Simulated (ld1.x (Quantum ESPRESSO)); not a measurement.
# A PAW potential for V, from input to tests

Aim: build the potential from the settings below, then test how well it stands in for the atom: other configurations, scattering, ghost states and the plane-wave cutoff that it needs.

The numbers are computed with ld1.x (Quantum ESPRESSO) 7.5 (PBE, scalar-relativistic, spin-unpolarised reference atom).

## (1) The atom and the settings

The settings as typed:

* element: vanadium (V, Z = 23)
* type: PAW
* frozen core: [Ne]
* valence charge: 13
* reference configuration: 3s2 3p6 3d3 4s2 4p0
* partial waves: 3s (bound): rcut 1.25, rcutus 1.55 bohr; 4s (bound): rcut 1.25, rcutus 1.55 bohr; 3p (bound): rcut 1.60, rcutus 1.75 bohr; 4p (bound, empty): rcut 1.60, rcutus 1.75 bohr; 3d (bound): rcut 1.95, rcutus 2.15 bohr; 3d channel at 1.1 Ry: rcut 1.95, rcutus 2.15 bohr
* local potential: all-electron potential smoothed inside 1.70 bohr (lloc = -1)
* core correction: Bessel-smoothed model core inside 0.95 bohr
* augmentation charge: PSQ, inside the norm-conserving radii

The nodes and maxima of the atom's own shells, from an earlier all-electron run, set the scale for the radii.

All-electron outer shells of the reference configuration (PBE, scalar-relativistic, ld1.x):

| shell | level (eV) | outermost node (bohr) | outermost maximum (bohr) |
| --- | --- | --- | --- |
| 2s | -602.64 | 0.09 | 0.26 |
| 2p | -503.16 | – | 0.21 |
| 3s | -70.24 | 0.38 | 0.82 |
| 3p | -44.04 | 0.35 | 0.84 |
| 3d | -5.16 | – | 0.90 |
| 4s | -4.70 | 1.17 | 2.76 |
| 4p | -1.44 | 1.30 | 3.63 |

## (2) Generation

Input file V.in:

```
 &input
   title='V', zed=23., rel=1, dft='PBE', iswitch=3,
   config='[Ar] 3d3 4s2 4p0',
   nld=3, rlderiv=2.35, eminld=-7.0, emaxld=5.0, deld=0.02
 /
 &inputp
   pseudotype=3, lpaw=.true., tm=.true., lloc=-1, rcloc=1.70,
   nlcc=.true., new_core_ps=.true., rcore=0.95,
   which_augfun='PSQ', rmatch_augfun_nc=.true.,
   file_pseudopw='V.UPF', file_wfcaegen='ae.wfc', file_wfcncgen='nc.wfc', file_beta='beta', file_chi='chi', file_wfcusgen='us.wfc'
 /
6
3S  1  0   2.00   0.00  1.25  1.55  0.0
4S  2  0   2.00   0.00  1.25  1.55  0.0
3P  2  1   6.00   0.00  1.60  1.75  0.0
4P  3  1   0.00   0.00  1.60  1.75  0.0
3D  3  2   3.00   0.00  1.95  2.15  0.0
3D  3  2   0.00   1.10  1.95  2.15  0.0
 &test
   configts(1)='3s2 3p6 3d3 4s2 4p0'
 /
```

Run with:

```console
$ ld1.x < V.in > V.out
```

The output, V.out (without the banner and most projector matrices):

```text
     Program LD1 v.7.5
     --------------------------- All-electron run ----------------------------

     V
     scalar relativistic calculation

     atomic number is 23.00
     dft =PBE   lsd =0 sic =0 latt =0  beta=0.20 tr2=1.0E-14
     Exchange-correlation= PBE
                           (   1   4   3   4   0   0   0)
     mesh =1181 r(mesh) = 100.93793 a.u. xmin = -7.00 dx = 0.01250
     1 Ry =  13.60569312 eV, c = 137.03599908

     n l     nl                  e(Ry)          e(Ha)          e(eV)
     1 0     1S 1( 2.00)      -394.2962      -197.1481     -5364.6728
     2 0     2S 1( 2.00)       -44.2933       -22.1466      -602.6404
     2 1     2P 1( 6.00)       -36.9815       -18.4907      -503.1587
     3 0     3S 1( 2.00)        -5.1622        -2.5811       -70.2352
     3 1     3P 1( 6.00)        -3.2370        -1.6185       -44.0412
     3 2     3D 1( 3.00)        -0.3796        -0.1898        -5.1645
     4 0     4S 1( 2.00)        -0.3456        -0.1728        -4.7020
     4 1     4P 1( 0.00)        -0.1061        -0.0531        -1.4439

     final scf error:  5.2E-15 reached in  29 iterations

     Etot =   -1898.012815 Ry,    -949.006408 Ha,  -25823.779905 eV

     Ekin =    1915.596250 Ry,     957.798125 Ha,   26063.014723 eV
     Encl =   -4517.437358 Ry,   -2258.718679 Ha,  -61462.866401 eV
     Eh   =     794.052679 Ry,     397.026339 Ha,   10803.637071 eV
     Exc  =     -90.224385 Ry,     -45.112193 Ha,   -1227.565299 eV

     normalization and overlap integrals

     s(1S/1S) =  1.000000  <r> =   0.0664  <r2> =    0.0059  r(max) =   0.0435
     s(2S/2S) =  1.000000  <r> =   0.3082  <r2> =    0.1123  r(max) =   0.2565
     s(2P/2P) =  1.000000  <r> =   0.2741  <r2> =    0.0926  r(max) =   0.2074
     s(3S/3S) =  1.000000  <r> =   0.9484  <r2> =    1.0380  r(max) =   0.8204
     s(3P/3P) =  1.000000  <r> =   1.0166  <r2> =    1.2187  r(max) =   0.8411
     s(3D/3D) =  1.000000  <r> =   1.4490  <r2> =    2.8547  r(max) =   0.8954
     s(4S/4S) =  1.000000  <r> =   3.3503  <r2> =   12.9900  r(max) =   2.7580
     s(4P/4P) =  1.000000  <r> =   4.7239  <r2> =   26.4989  r(max) =   3.6310

     ------------------------ End of All-electron run ------------------------

     --------------------- Generating PAW atomic setup --------------------

      Generating local potential from pseudized AE potential:
      Matching radius rcloc =   1.7000

      Local pseudo, rcloc= 1.715 Estimated cut-off energy=     8.41 Ry

      Computing core charge for nlcc:

       r > 0.95 : true rho core
      Core charge pseudized with two Bessel functions
      Integrated core pseudo-charge :   0.39
      Wfc-us  3S rcutus= 1.552  Estimated cut-off energy=    22.42 Ry
      Wfc-us  4S rcutus= 1.552  Estimated cut-off energy=    45.67 Ry
      Wfc-us  3P rcutus= 1.759  Estimated cut-off energy=    27.46 Ry
      Wfc-us  4P rcutus= 1.759  Estimated cut-off energy=    51.76 Ry
      Wfc-us  3D rcutus= 2.148  Estimated cut-off energy=    25.24 Ry
      Wfc-us  3D rcutus= 2.148  Estimated cut-off energy=    46.57 Ry

     Required augmentation: PSQ   radius:    2.150000

     Q pseudized with Bessel functions
     Expected ecutrho=     230.2476 due to l1=  0   l2=  2

     Estimated PAW energy = -213.416551 Ryd

     The PAW screened D coefficients
     1.36290     1.11352     0.00000     0.00000     0.00000     0.00000
     1.11352     0.33324     0.00000     0.00000     0.00000     0.00000
     0.00000     0.00000    -2.35192    -0.16678     0.00000     0.00000
     0.00000     0.00000    -0.16678    -0.30241     0.00000     0.00000
     0.00000     0.00000     0.00000     0.00000    -0.75993    -0.56473
     0.00000     0.00000     0.00000     0.00000    -0.56473    -3.31328

     The PAW descreened D coefficients (US)
    -1.10067    -0.76808     0.00000     0.00000     0.00000     0.00000
    -0.76808    -0.72389     0.00000     0.00000     0.00000     0.00000
     0.00000     0.00000     1.71176    -0.64919     0.00000     0.00000
     0.00000     0.00000    -0.64919    -1.05100     0.00000     0.00000
     0.00000     0.00000     0.00000     0.00000     2.20698     0.54399
     0.00000     0.00000     0.00000     0.00000     0.54399    -8.17094

     ------------------- End of pseudopotential generation -------------------

     [... the all-electron block is printed once more ...]


     Computing logarithmic derivative in   2.35909
     Computing logarithmic derivative in   2.35909
     Computing the partial wave expansion
     R is outside the sphere for l=    0 j= 0.00
     R is outside the sphere for l=    0 j= 0.00
     R is outside the sphere for l=    1 j= 0.00
     R is outside the sphere for l=    1 j= 0.00
     R is outside the sphere for l=    2 j= 0.00
     R is outside the sphere for l=    2 j= 0.00

     ---------------------- Testing the pseudopotential ----------------------

     V
     scalar relativistic calculation

     atomic number is 23.00   valence charge is 13.00
     dft = SLA  PW   PBX  PBC   lsd =0 sic =0 latt =0  beta=0.20 tr2=1.0E-14
     mesh =1181 r(mesh) = 100.93793 xmin = -7.00 dx = 0.01250

     n l     nl             e AE (Ry)        e PS (Ry)    De AE-PS (Ry)
     1 0     3S   1( 2.00)       -5.16220       -5.16218       -0.00002
     2 1     3P   1( 6.00)       -3.23697       -3.23696       -0.00001
     3 2     3D   1( 3.00)       -0.37958       -0.37956       -0.00002
     2 0     4S   1( 2.00)       -0.34559       -0.34559       -0.00000
     3 1     4P   1( 0.00)       -0.10613       -0.10612       -0.00000

     eps = 2.4E-15  iter =  6

     Etot =   -1898.012815 Ry,    -949.006408 Ha,  -25823.779905 eV
     Etotps =  -213.416538 Ry,    -106.708269 Ha,   -2903.679929 eV

     Ekin =     166.299138 Ry,      83.149569 Ha,    2262.615037 eV
     Encl =    -405.947903 Ry,    -202.973952 Ha,   -5523.202595 eV
     Ehrt =     116.456742 Ry,      58.228371 Ha,    1584.474699 eV
     Ecxc =     -90.224516 Ry,     -45.112258 Ha,   -1227.567071 eV
     (Ecc =      -0.459019 Ry,      -0.229509 Ha,      -6.245270 eV)

     ---------------------- End of pseudopotential test ----------------------
```

Run time: 2 s. Hardware: 1 thread of Neoverse-V1, shared host. (Generation and the later configuration tests together.)

Partial waves on a coarse radial grid (AE all-electron, PS pseudo):

```
r (bohr)    4p AE    4p PS   3d AE   3d PS
   0.108   0.0894  -0.0225  0.0473  0.0010
   0.215   0.0915  -0.0841  0.1978  0.0077
   0.322   0.0152  -0.1708  0.3795  0.0250
   0.430  -0.0729  -0.2642  0.5423  0.0565
   0.538  -0.1390  -0.3429  0.6659  0.1032
   0.645  -0.1743  -0.3900  0.7487  0.1635
   0.752  -0.1817  -0.3976  0.7955  0.2344
   0.860  -0.1671  -0.3652  0.8135  0.3120
   0.968  -0.1369  -0.3003  0.8101  0.3895
   1.075  -0.0973  -0.2167  0.7922  0.4602
   1.182  -0.0523  -0.1277  0.7650  0.5195
   1.290  -0.0045  -0.0437  0.7318  0.5638
   1.398   0.0435   0.0279  0.6954  0.5904
   1.505   0.0899   0.0859  0.6581  0.5991
   1.612   0.1342   0.1338  0.6208  0.5924
   1.720   0.1763   0.1763  0.5840  0.5731
   1.828   0.2155   0.2155  0.5485  0.5457
   1.935   0.2513   0.2513  0.5149  0.5146
   2.042   0.2841   0.2841  0.4830  0.4831
   2.150   0.3143   0.3143  0.4527  0.4527
   2.258   0.3415   0.3415  0.4243  0.4243
   2.365   0.3658   0.3658  0.3978  0.3978
   2.472   0.3874   0.3874  0.3731  0.3731
   2.580   0.4067   0.4067  0.3496  0.3496
   2.688   0.4236   0.4236  0.3276  0.3276
   2.795   0.4380   0.4380  0.3072  0.3072
```

(Continued in part 2 of 2.)
